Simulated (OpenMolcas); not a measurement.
# MoO3 (SMILES [O]=[Mo](=[O])=[O]), step by step

Aim: a series of 8 runs (UHF/def2-SVPD, CASSCF(8,8)/def2-SVPD, CASPT2(8,8)/def2-SVPD, CASPT2[IPEA 0](8,8)/def2-SVPD, SC-NEVPT2(8,8)/def2-SVPD, PC-NEVPT2(8,8)/def2-SVPD, MC-PDFT[tPBE](8,8)/def2-SVPD, MC-PDFT[ftPBE](8,8)/def2-SVPD) of MoO3. 

The results are computed with OpenMolcas 26.06.

## Step 1: The system as given

The species is MoO3 (4 atoms), meant as a singlet with charge 0. SMILES: `[O]=[Mo](=[O])=[O]`. The Mo2–O3 distance was set to 3.046 Å, away from the relaxed value.

Bond lengths: O1–Mo2 1.692 Å, Mo2–O4 1.692 Å. Angles: O1–Mo2–O4 110.3°.

## Step 2: A single-point energy at UHF/def2-SVPD (core potential) (run 1)

File step1.input:

```
&GATEWAY
BasLib
$CurrDir
Coord
4
bohr
O     -4.31628565     0.12676283     1.94872337
Mo    -2.74800194    -0.22604904    -0.81556800
O      2.84781727    -1.14819759     0.16780768
O     -3.13936422     2.36306472    -2.65068104
Basis
def2-SVPD
Group
NoSym
&SEWARD
&SCF
UHF
Scramble
0.25
PrOrbitals
1 1
```

The basis set def2-SVPD is read from a file made from the Basis Set Exchange's data (not shown).

Run with:

```bash
$ export MOLCAS_MEM=1860
$ pymolcas step1.input > step1.log
```

Standard output (excerpt; [...] marks lines left out):

```text
--- Start Module: gateway ---
[...]
--- Stop Module: gateway /rc=_RC_ALL_IS_WELL_ ---
--- Start Module: seward ---
[...]
      Basis functions          103
--- Stop Module: seward /rc=_RC_ALL_IS_WELL_ ---
[...]
--- Start Module: scf ---
[...]
       Convergence after  62 Iterations
[...]
::    Total SCF energy                               -291.7617182119
[...]
      Total spin, S                                     1.1602230140
[...]
      Total electronic charge=   38.000000
      Total            charge=   -0.000000
[...]
      Dipole Moment (debye):
      Origin of the operator (angstrom)=   -1.2432   -0.0024   -0.3206
                   X= -2.0906E+00               Y= -2.4191E+00               Z= -1.7054E+00           Total=  3.6237E+00
      Quadrupole Moment (debye*angstrom):
[...]
--- Stop Module: scf /rc=_RC_ALL_IS_WELL_ ---
[...]
```

Run time: 48 s. Hardware: 1 thread of Arm Neoverse N1, shared host; peak memory 0.58 GiB.

## Step 3: A single-point energy at CASSCF(8,8)/def2-SVPD (core potential) (run 2)

File step2.input:

```
>>> EXPORT MOLCAS_PRINT=2
&GATEWAY
BasLib=$CurrDir
Coord
4
bohr
O     -4.31628565     0.12676283     1.94872337
Mo    -2.74800194    -0.22604904    -0.81556800
O      2.84781727    -1.14819759     0.16780768
O     -3.13936422     2.36306472    -2.65068104
Basis=def2-SVPD
Group=NoSym
&SEWARD
&RASSCF
FileOrb=$CurrDir/step1.UnaOrb
Spin=1
Nactel=8 0 0
Inactive=15
Ras2=8
OrbListing=Few
OrbAppear=Compact
```

The basis set def2-SVPD is read from a file made from the Basis Set Exchange's data (not shown).

Run with:

```bash
$ export MOLCAS_MEM=1860
$ pymolcas step2.input > step2.log
```

Standard output (excerpt; [...] marks lines left out):

```text
--- Start Module: gateway ---
[...]
--- Stop Module: gateway /rc=_RC_ALL_IS_WELL_ ---
--- Start Module: seward ---
[...]
      Basis functions          103
--- Stop Module: seward /rc=_RC_ALL_IS_WELL_ ---
[...]
--- Start Module: rasscf ---
[...]
      Number of active orbitals                  8
[...]
      Spin quantum number                      0.0
[...]
      Active orbitals                            8
[...]
      Number of CSFs                          1764
[...]
      Number of root(s) required                 1
[...]
      Convergence after 35 iterations
[...]
      printout of CI-coefficients larger than  0.05 for root  1
      energy=    -291.881227
      conf/sym  11111111     Coeff  Weight
             1  22220000   0.60784 0.36946
            18  22202000  -0.53706 0.28843
            29  22udud00   0.27182 0.07388
            41  2u2du0d0  -0.05790 0.00335
            54  u22du00d   0.05207 0.00271
            60  22020200  -0.25270 0.06386
[...]
      Natural orbitals and occupation numbers for root  1
      sym 1:   1.871041   1.881166   1.612871   1.098010   0.901882   0.392461   0.130213   0.112357
      ************************************************************************************************************************
      *                                                    Final results                                                     *
[...]
::    RASSCF root number  1 Total energy:   -291.88122726
[...]
      Total electronic charge=   38.000000
      Total            charge=   -0.000000
[...]
      Dipole Moment (debye):
      Origin of the operator (angstrom)=   -1.2432   -0.0024   -0.3206
                   X= -7.7656E-01               Y= -3.3205E+00               Z= -1.8107E+00           Total=  3.8610E+00
      Quadrupole Moment (debye*angstrom):
[...]
--- Stop Module: rasscf /rc=_RC_ALL_IS_WELL_ ---
[...]
```

It took 37 s on 1 thread of Arm Neoverse N1, shared host; peak memory 0.58 GiB.

## Step 4: A single-point energy at CASPT2(8,8)/def2-SVPD (core potential) (run 3)

File step3.inp:

```
&GATEWAY
  BASLIB=$CurrDir
  COORD
  4
  bohr
  O     -4.31628565     0.12676283     1.94872337
  Mo    -2.74800194    -0.22604904    -0.81556800
  O      2.84781727    -1.14819759     0.16780768
  O     -3.13936422     2.36306472    -2.65068104
  BASIS=def2-SVPD
  GROUP=NoSym

&SEWARD

&RASSCF
  FILEORB=$CurrDir/step2.RasOrb
  SPIN=1
  NACTEL=8 0 0
  INACTIVE=15
  RAS2=8
  ORBLISTING=Few
  ORBAPPEAR=Compact

&CASPT2
  IPEA=0.25
  IMAGINARY=0.1
  FROZEN=3
```

The basis set def2-SVPD is read from a file made from the Basis Set Exchange's data (not shown).

Run with:

```bash
$ export MOLCAS_MEM=1860
$ pymolcas step3.inp > step3.log
```

Standard output (excerpt; [...] marks lines left out):

```text
--- Start Module: gateway ---
[...]
--- Stop Module: gateway /rc=_RC_ALL_IS_WELL_ ---
[...]
      Basis functions          103
[...]
--- Start Module: rasscf ---
[...]
      Number of active orbitals                  8
[...]
      Spin quantum number                      0.0
[...]
      Active orbitals                            8
[...]
      Number of CSFs                          1764
[...]
      Number of root(s) required                 1
[...]
      Convergence after 13 iterations
[...]
      printout of CI-coefficients larger than  0.05 for root  1
      energy=    -291.881227
      conf/sym  11111111     Coeff  Weight
             1  22220000   0.60782 0.36944
            18  22202000  -0.53707 0.28844
            29  22udud00   0.27184 0.07390
            41  2u2du0d0  -0.05789 0.00335
            54  u22du00d   0.05205 0.00271
            60  22020200  -0.25273 0.06387
[...]
      Natural orbitals and occupation numbers for root  1
      sym 1:   1.871082   1.881183   1.612808   1.097966   0.901925   0.392518   0.130187   0.112328
      ************************************************************************************************************************
      *                                                    Final results                                                     *
[...]
::    RASSCF root number  1 Total energy:   -291.88122736
[...]
      Total electronic charge=   38.000000
      Total            charge=   -0.000000
[...]
      Dipole Moment (debye):
      Origin of the operator (angstrom)=   -1.2432   -0.0024   -0.3206
                   X= -7.7423E-01               Y= -3.3203E+00               Z= -1.8101E+00           Total=  3.8601E+00
      Quadrupole Moment (debye*angstrom):
[...]
--- Stop Module: rasscf /rc=_RC_ALL_IS_WELL_ ---
[...]
--- Start Module: caspt2 ---
[...]
 ###    WARNING: User changed nr of frozen orbitals.                         ###
 ###############################################################################
[...]
      E2 (Variational):          -0.8323107672
      Total energy:            -292.7135381310
[...]
      Reference weight:           0.77426
[...]
::    CASPT2 Root  1     Total energy:   -292.71353813
[...]
--- Stop Module: caspt2 /rc=_RC_ALL_IS_WELL_ ---
[...]
```

Run time: 31 s. Hardware: 1 thread of Arm Neoverse N1, shared host; peak memory 0.58 GiB.

Runs 4 to 7 aren't shown in full; the table further down has their settings and results.

## Step 5: A single-point energy at MC-PDFT[ftPBE](8,8)/def2-SVPD (core potential) (run 8)

File step8.inp:

```
* MoO3 MC-PDFT

&GATEWAY
 BasLib=$CurrDir
 Coord
 4
 bohr
 O     -4.31628565     0.12676283     1.94872337
 Mo    -2.74800194    -0.22604904    -0.81556800
 O      2.84781727    -1.14819759     0.16780768
 O     -3.13936422     2.36306472    -2.65068104
 Basis=def2-SVPD
 Group=NoSym

&SEWARD

&RASSCF
 FileOrb=$CurrDir/step2.RasOrb
 Spin=1
 Nactel=8 0 0
 Inactive=15
 Ras2=8
 OrbListing=Few
 OrbAppear=Compact

&MCPDFT
 KSDFT=FT:PBE
```

The basis set def2-SVPD is read from a file made from the Basis Set Exchange's data (not shown).

Run with:

```bash
$ export MOLCAS_MEM=1860
$ pymolcas step8.inp > step8.log
```

Standard output (excerpt; [...] marks lines left out):

```text
--- Start Module: gateway ---
[...]
--- Stop Module: gateway /rc=_RC_ALL_IS_WELL_ ---
[...]
      Basis functions          103
[...]
--- Start Module: rasscf ---
[...]
      Number of active orbitals                  8
[...]
      Spin quantum number                      0.0
[...]
      Active orbitals                            8
[...]
      Number of CSFs                          1764
[...]
      Number of root(s) required                 1
[...]
      Convergence after 13 iterations
[...]
      printout of CI-coefficients larger than  0.05 for root  1
      energy=    -291.881227
      conf/sym  11111111     Coeff  Weight
             1  22220000   0.60782 0.36944
            18  22202000  -0.53707 0.28844
            29  22udud00   0.27184 0.07390
            41  2u2du0d0  -0.05789 0.00335
            54  u22du00d   0.05205 0.00271
            60  22020200  -0.25273 0.06387
[...]
      Natural orbitals and occupation numbers for root  1
      sym 1:   1.871082   1.881183   1.612808   1.097966   0.901925   0.392518   0.130187   0.112328
      ************************************************************************************************************************
      *                                                    Final results                                                     *
[...]
::    RASSCF root number  1 Total energy:   -291.88122736
[...]
      Total electronic charge=   38.000000
      Total            charge=   -0.000000
[...]
      Dipole Moment (debye):
      Origin of the operator (angstrom)=   -1.2432   -0.0024   -0.3206
                   X= -7.7423E-01               Y= -3.3203E+00               Z= -1.8101E+00           Total=  3.8601E+00
      Quadrupole Moment (debye*angstrom):
[...]
--- Stop Module: rasscf /rc=_RC_ALL_IS_WELL_ ---
[...]
--- Start Module: mcpdft ---
[...]
 ###    WARNING: Deprecation warning: KSDF should be replaced                ###
 ###    with FUNC keyword                                                    ###
 ###############################################################################
[...]
::    MCPDFT root number  1 Total energy:   -293.38703403
--- Stop Module: mcpdft /rc=_RC_ALL_IS_WELL_ ---
[...]
```

Wall time 21 s (1 thread of Arm Neoverse N1, shared host); peak memory 0.58 GiB.

## Step 6: The series

| run | level | scramble | active rule | energy (Eh) | dipole moment (D) of the reference | wall time |
| --- | --- | --- | --- | --- | --- | --- |
| 1 | UHF/def2-SVPD (core potential) | 0.25 | – | -291.761718 | 3.62 | 48 s |
| 2 | CASSCF(8,8)/def2-SVPD (core potential) | – | uhf natural orbitals | -291.881227 | 3.86 | 37 s |
| 3 | CASPT2(8,8)/def2-SVPD (core potential) | – | uhf natural orbitals | -292.713538 | 3.86 | 31 s |
| 4 | CASPT2[IPEA 0](8,8)/def2-SVPD (core potential) | – | uhf natural orbitals | -292.732385 | 3.86 | 32 s |
| 5 | SC-NEVPT2(8,8)/def2-SVPD (core potential) | – | uhf natural orbitals | -292.702172 | 3.86 | 26 s |
| 6 | PC-NEVPT2(8,8)/def2-SVPD (core potential) | – | uhf natural orbitals | -292.704412 | 3.86 | 25 s |
| 7 | MC-PDFT[tPBE](8,8)/def2-SVPD (core potential) | – | uhf natural orbitals | -293.298064 | 3.86 | 22 s |
| 8 | MC-PDFT[ftPBE](8,8)/def2-SVPD (core potential) | – | uhf natural orbitals | -293.387034 | 3.86 | 21 s |

## Step 7: Results

| quantity | value |
| --- | --- |
| run 8, MC-PDFT[ftPBE](8,8)/def2-SVPD: total energy | -293.38703 Eh |
| run 8, MC-PDFT[ftPBE](8,8)/def2-SVPD: dipole moment (CASSCF density) | 3.86 D |

In words: Below the UHF energy at the same shape and in the same basis (def2-SVPD): CASSCF(8,8) -119.5 mEh; CASPT2(8,8) -951.8 mEh; CASPT2[IPEA 0](8,8) -970.7 mEh; SC-NEVPT2(8,8) -940.5 mEh; PC-NEVPT2(8,8) -942.7 mEh. Active-space methods hold only the correlation inside their space unless a perturbation or CI step follows. Spin contamination of the reference: run 1 ⟨S²⟩ = 2.51. Where it is this large, the reference is a mixture of spin states, and values that rest on it are in doubt. All runs together took 4 min, the longest 48 s.
